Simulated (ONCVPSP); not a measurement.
# Carbon: generating and testing an ONCV potential

Task: generate the file, and judge it by its errors in other configurations, its logarithmic derivatives, its ghosts and its cutoff.

Method: ONCVPSP 4.0.1, PBEsol, scalar-relativistic.

### 1 The design

Typed settings, in words:

```
element                 : carbon (C, Z = 6)
type                    : optimised norm-conserving Vanderbilt (ONCV)
frozen core             : [He]
valence charge          : 4
reference configuration : 2s2 2p1.75 (charge +0.25)
partial waves           : 2s: rc 1.15 bohr, ncon 5, nbas 10, qcut 6.9 1/bohr, 3 projectors, debl 2.1 Ha; 2p: rc 1.50 bohr, ncon 4, nbas 7, qcut 5.9 1/bohr, 1 projector
local potential         : polynomial inside 0.80 bohr (lpopt 5, dvloc0 0 Ha)
core correction         : not asked for
```

The nodes and maxima of the atom's own shells, from an earlier all-electron run, set the scale for the radii.

All-electron outer shells of the reference configuration (PBEsol, scalar-relativistic, ld1.x):

```
shell  level (eV)  outermost node (bohr)  outermost maximum (bohr)
   1s     -275.27                      –                      0.18
   2s      -16.35                   0.38                      1.20
   2p       -7.83                      –                      1.19
```

### 2 Generation

C.dat

```
# ATOM AND REFERENCE CONFIGURATION
# atsym  z   nc   nv     iexc    psfile
  C 6.00    1    2  -116133      upf
#
#   n    l    f
    1    0    2.00
    2    0    2.00
    2    1    1.75
#
# PSEUDOPOTENTIAL AND OPTIMIZATION
# lmax
    1
#
#   l,   rc,      ep,       ncon, nbas, qcut
    0    1.15    0.00    5   10    6.90
    1    1.50    0.00    4    7    5.90
#
# LOCAL POTENTIAL
# lloc, lpopt,  rc(5),   dvloc0
    4    5    0.80    0.00
#
# VANDERBILT-KLEINMAN-BYLANDER PROJECTORs
# l, nproj, debl
    0    3    2.10
    1    1    0.80
#
# MODEL CORE CHARGE
# icmod, fcfact, rcfact
    0    0.00    0.00
#
# LOG DERIVATIVE ANALYSIS
# epsh1, epsh2, depsh
   -2.00    5.00    0.02
#
# OUTPUT GRID
# rlmax, drl
    6.00    0.01
#
# TEST CONFIGURATIONS
# ncnf
    4
# nvcnf
#   n    l    f
    2
    2    0    2.00
    2    1    2.00
#
    2
    2    0    2.00
    2    1    1.00
#
    2
    2    0    2.00
    2    1    0.00
#
    2
    2    0    1.00
    2    1    2.00
#
```

Launch:

```
$ oncvpsp.x < C.dat > C.out
```

What the program wrote to C.out (without the consistency checks and plot data):

```text
ONCVPSP  (Optimized Norm-Conservinng Vanderbilt PSeudopotential)
scalar-relativistic version 4.0.1

#   n    l    f        energy (Ha)
    1    0    2.00    -1.0115898E+01
    2    0    2.00    -6.0083043E-01
    2    1    1.75    -2.8765796E-01

Reference configufation results
  iterations    24
  all-electron total energy (Ha)   -3.75335434D+01

Begin loop to  construct optimized pseudo wave functions
and semi-local pseudopoentials for all angular momenta

   Wellstate for l =  0  n =  4
     eigenvalue =   1.4992
     asymptotic potential =   1.9992
     half-point radius =  3.9338

   Wellstate for l =  0  n =  4
     eigenvalue =   3.5992
     asymptotic potential =   4.0992
     half-point radius =  2.5465

Calculating optimized projector #   1

 for l=   0

    Fraction of norm inside rc  0.307439
    Optimizing pswf for qcut=   6.92 a_B^-1,  ecut=  23.92 Ha
    Residual kinetic energy error=  2.06D-04 Ha

    Energy error per electron        Cutoff
         Ha          eV             Ha
         0.01000     0.27211       12.81
         0.00100     0.02721       19.62
         0.00010     0.00272       32.84
         0.00001     0.00027      176.42

Calculating optimized projector #   2

 for l=   0

    Fraction of norm inside rc  0.074795
    Optimizing pswf for qcut=   6.92 a_B^-1,  ecut=  23.92 Ha
    Residual kinetic energy error=  1.95D-04 Ha

    Energy error per electron        Cutoff
         Ha          eV             Ha
         0.01000     0.27211       11.59
         0.00100     0.02721       18.99
         0.00010     0.00272       38.11
         0.00001     0.00027      251.48

Calculating optimized projector #   3

 for l=   0

    Fraction of norm inside rc  0.081373
    Optimizing pswf for qcut=   6.92 a_B^-1,  ecut=  23.92 Ha
    Residual kinetic energy error=  1.45D-03 Ha

    Energy error per electron        Cutoff
         Ha          eV             Ha
         0.01000     0.27211       15.59
         0.00100     0.02721       37.18
         0.00010     0.00272       87.64
         0.00001     0.00027      222.18

Calculating optimized projector #   1

 for l=   1

    Fraction of norm inside rc  0.489493
    Optimizing pswf for qcut=   5.90 a_B^-1,  ecut=  17.38 Ha
    Residual kinetic energy error=  1.49D-03 Ha

    Energy error per electron        Cutoff
         Ha          eV             Ha
         0.01000     0.27211       12.98
         0.00100     0.02721       19.17
         0.00010     0.00272       57.89
         0.00001     0.00027       69.43

Construct Vanderbilt / Kleinmman-Bylander projectors

B matrix Hermiticity error, ll=   0
   1   2   -7.3428E-05
   1   3   -1.9398E-04
   2   3   -6.4063E-05

  Orthonormal projector coefficients -2.7749E+02  8.3610E+00  9.8677E-01

Pseudoatom total energy   -5.271827

Diagnostic tests using Vanderbilt-Kleinman-Bylander pseudopotentials
  1 or more projectors used as specified by nproj input data

   l    rcore       rmatch      e in        delta e   norm test  slope test

   0   1.1507464   1.1856856  -0.6008304  -0.0000052   1.0000269   0.9998767
   0   1.1507464   1.1856856   1.4991696   0.0000079   1.0001516   1.0001516
   0   1.1507464   1.1856856   3.5991696   0.0000027   1.0002485   1.0002485

   1   1.5062212   1.5519534  -0.2876580  -0.0000017   0.9999998   1.0000122

 Testing for bound ghosts
   n   l    E NL Schr. Eq   E Basis Diag.   E Cutoff

       0                     -146.815019    420.29  WARNING - GHOST(-)
   1   0       -0.600836       -0.569230    420.29

   2   1       -0.287660       -0.275595     67.63

 Testing for highly-localized positive-energy ghosts
       l    <radius>/rc     E Basis Diag.   E Cutoff

       0        0.988461       14.654988    420.29  WARNING - GHOST(+)

       0        0.458303       66.767974    420.29  WARNING - GHOST(+)

       0        0.629184      184.898896    420.29  WARNING - GHOST(+)

Test configuration 0

   n   l     f        eae           eps        diff
   1   0  2.0000  -10.11589834
   2   0  2.0000   -0.60083043   -0.60083560   -5.18D-06
   2   1  1.7500   -0.28765796   -0.28765969   -1.73D-06

    Total energies and differences
      AE_ref= -3.75335434D+01  AE_tst= -3.75335434D+01  dif=  0.00D+00
      PS_ref= -5.27182669D+00  PS_tst= -5.27182669D+00  dif=  0.00D+00
      PSP excitation error=  0.00D+00

Test configuration 1

   n   l     f        eae           eps        diff
   1   0  2.0000   -9.99747441
   2   0  2.0000   -0.50156560   -0.50150909    5.65D-05
   2   1  2.0000   -0.19233060   -0.19239200   -6.14D-05

    Total energies and differences
      AE_ref= -3.75335434D+01  AE_tst= -3.75933575D+01  dif= -5.98D-02
      PS_ref= -5.27182669D+00  PS_tst= -5.33165257D+00  dif= -5.98D-02
      PSP excitation error=  1.18D-05

Test configuration 2

   n   l     f        eae           eps        diff
   1   0  2.0000  -10.54785737
   2   0  2.0000   -0.94151944   -0.94114620    3.73D-04
   2   1  1.0000   -0.62131130   -0.61996979    1.34D-03

    Total energies and differences
      AE_ref= -3.75335434D+01  AE_tst= -3.71968820D+01  dif=  3.37D-01
      PS_ref= -5.27182669D+00  PS_tst= -4.93550851D+00  dif=  3.36D-01
      PSP excitation error=  3.43D-04

Test configuration 3

   n   l     f        eae           eps        diff
   1   0  2.0000  -11.28617539
   2   0  2.0000   -1.47651988   -1.47124312    5.28D-03

    Total energies and differences
      AE_ref= -3.75335434D+01  AE_tst= -3.63142155D+01  dif=  1.22D+00
      PS_ref= -5.27182669D+00  PS_tst= -4.05770600D+00  dif=  1.21D+00
      PSP excitation error=  5.21D-03

Test configuration 4

   n   l     f        eae           eps        diff
   1   0  2.0000  -10.55760022
   2   0  1.0000   -0.94549462   -0.94651096   -1.02D-03
   2   1  2.0000   -0.62531636   -0.62584511   -5.29D-04

    Total energies and differences
      AE_ref= -3.75335434D+01  AE_tst= -3.68766818D+01  dif=  6.57D-01
      PS_ref= -5.27182669D+00  PS_tst= -4.61459659D+00  dif=  6.57D-01
      PSP excitation error= -3.68D-04
```

Wall time 2.2 s (1 thread of Intel Xeon 6975P-C, shared host).

Partial waves on a coarse radial grid (AE all-electron, PS pseudo):

| r (bohr) | 2s AE | 2s PS | 2p AE | 2p PS |
| --- | --- | --- | --- | --- |
| 0.075 | -0.2967 | 0.0352 | 0.0296 | 0.0125 |
| 0.150 | -0.3533 | 0.0746 | 0.0963 | 0.0485 |
| 0.225 | -0.2846 | 0.1204 | 0.1783 | 0.1047 |
| 0.300 | -0.1559 | 0.1743 | 0.2638 | 0.1764 |
| 0.375 | -0.0049 | 0.2373 | 0.3458 | 0.2584 |
| 0.450 | 0.1475 | 0.3090 | 0.4209 | 0.3454 |
| 0.525 | 0.2895 | 0.3868 | 0.4873 | 0.4327 |
| 0.600 | 0.4158 | 0.4665 | 0.5449 | 0.5157 |
| 0.675 | 0.5240 | 0.5450 | 0.5938 | 0.5901 |
| 0.750 | 0.6138 | 0.6194 | 0.6343 | 0.6520 |
| 0.825 | 0.6856 | 0.6859 | 0.6666 | 0.6987 |
| 0.900 | 0.7406 | 0.7402 | 0.6912 | 0.7293 |
| 0.975 | 0.7805 | 0.7804 | 0.7089 | 0.7449 |
| 1.050 | 0.8070 | 0.8070 | 0.7203 | 0.7487 |
| 1.125 | 0.8221 | 0.8220 | 0.7263 | 0.7448 |
| 1.200 | 0.8272 | 0.8272 | 0.7275 | 0.7372 |
| 1.275 | 0.8243 | 0.8242 | 0.7246 | 0.7284 |
| 1.350 | 0.8145 | 0.8145 | 0.7183 | 0.7191 |
| 1.425 | 0.7993 | 0.7992 | 0.7090 | 0.7090 |
| 1.500 | 0.7796 | 0.7796 | 0.6973 | 0.6973 |
| 1.575 | 0.7566 | 0.7566 | 0.6835 | 0.6835 |
| 1.650 | 0.7310 | 0.7310 | 0.6682 | 0.6682 |
| 1.725 | 0.7036 | 0.7036 | 0.6515 | 0.6515 |
| 1.800 | 0.6748 | 0.6748 | 0.6338 | 0.6338 |
| 1.875 | 0.6453 | 0.6453 | 0.6154 | 0.6154 |
| 1.950 | 0.6154 | 0.6154 | 0.5965 | 0.5965 |

### 3 The configuration tests of the same run

Excitation and ionisation energies from 2s2 2p1.75, with the error of the potential.

```tsv
valence configuration	charge	ΔE all-electron (eV)	error AE − PS (meV)
2s2 2p2	0	-1.628	+0.3
2s2 2p1	+1	9.161	+9.3
2s2 2p0	+2	33.180	+142
2s1 2p2	+1	17.874	-10
```

### 4 Scattering by logarithmic derivatives

Taken from the files of the generation run. The phase is arctan(r·R′/R) of the radial function R, unwrapped, with energies in Ha. A pole is an energy at which the radial function vanishes at the test radius. The pseudo phase is shifted by a multiple of π to meet the all-electron one at the reference energy. Levels narrower than the energy grid can be missing from the poles. The last column is the largest difference on the grid between −0.5 and +0.5 Ha.

| channel | radius (bohr) | reference (Ha) | poles AE | poles PS | window around the reference with phases within 0.05 rad (Ha) | largest difference near zero (rad) |
| --- | --- | --- | --- | --- | --- | --- |
| s | 1.16 | -0.60 | 3.69 | 3.69 | the whole range | 0.000 |
| p | 1.52 | -0.29 | 0.96 | 1.00 | below 2.1 | 0.003 |

Phases (rad) along the scan:

| E (Ha) | p AE | p PS | s AE | s PS |
| --- | --- | --- | --- | --- |
| -1.98 | 0.951 | 0.954 | 0.300 | 0.300 |
| -1.62 | 0.795 | 0.799 | 0.035 | 0.035 |
| -1.26 | 0.519 | 0.524 | -0.260 | -0.260 |
| -0.90 | 0.020 | 0.024 | -0.540 | -0.540 |
| -0.54 | -0.614 | -0.613 | -0.772 | -0.772 |
| -0.18 | -1.054 | -1.054 | -0.951 | -0.951 |
| 0.18 | -1.299 | -1.298 | -1.085 | -1.085 |
| 0.54 | -1.449 | -1.445 | -1.187 | -1.187 |
| 0.90 | -1.555 | -1.547 | -1.266 | -1.266 |
| 1.26 | -1.643 | -1.630 | -1.329 | -1.329 |
| 1.62 | -1.728 | -1.705 | -1.381 | -1.381 |
| 1.98 | -1.823 | -1.783 | -1.425 | -1.425 |
| 2.34 | -1.948 | -1.875 | -1.462 | -1.462 |
| 2.70 | -2.142 | -1.998 | -1.495 | -1.495 |
| 3.06 | -2.493 | -2.184 | -1.525 | -1.525 |
| 3.42 | -3.112 | -2.500 | -1.552 | -1.552 |
| 3.78 | -3.741 | -3.022 | -1.577 | -1.577 |
| 4.14 | -4.098 | -3.598 | -1.602 | -1.602 |
| 4.50 | -4.287 | -3.980 | -1.626 | -1.626 |
| 4.86 | -4.400 | -4.196 | -1.649 | -1.649 |

### 5 Plane-wave cutoff and ghosts

Read off the output, the cutoffs (Ha) at which the residual kinetic energy of the hardest occupied pseudo-wave falls to 1 and 0.1 mHa per electron: 20 Ha and 58 Ha.

The program's own ghost test: GHOST(-) flagged for s at -3995.0 eV; GHOST(+) flagged for s at 398.8 eV, s at 1816.8 eV, s at 5031.4 eV.

Cutoff (Ha) at which the first wave of each channel reaches a given error (Ha per electron):

| error | s | p |
| --- | --- | --- |
| 1.0e-02 | 12.8 | 13.0 |
| 3.2e-03 | 16.4 | 15.6 |
| 1.0e-03 | 19.6 | 19.2 |
| 3.2e-04 | 22.7 | 45.7 |
| 1.0e-04 | 32.8 | 57.9 |
| 3.2e-05 | 73.7 | 64.0 |
| 1.0e-05 | 176.4 | 69.4 |

### 6 Outcome

| quantity | value |
| --- | --- |
| cutoffs for 1 and 0.1 mHa per electron, occupied waves | 20 Ha and 58 Ha |
| bound ghosts | s at -3995.04 eV |
| GHOST(+) flags | s at 399 eV, s at 1817 eV, s at 5031 eV |
| largest test error (AE − PS) | +142 meV, for 2s2 2p0 |
| largest phase difference near zero energy, channels read | 0.003 rad |

What this shows: A bound ghost (s) makes it unfit for use: electrons can fall into a state that the atom doesn't have. By total energies transferability is poor: the largest error is 142 meV on 33.2 eV, for 2s2 2p0. The potential is of middling hardness: the looser tolerance needs 20 Ha. The tighter tolerance needs 58 Ha, and converged work needs a cutoff nearer that. Near zero energy the phases of the channels with partial waves agree within 0.003 rad. The program also flags highly localised states, GHOST(+) (s).
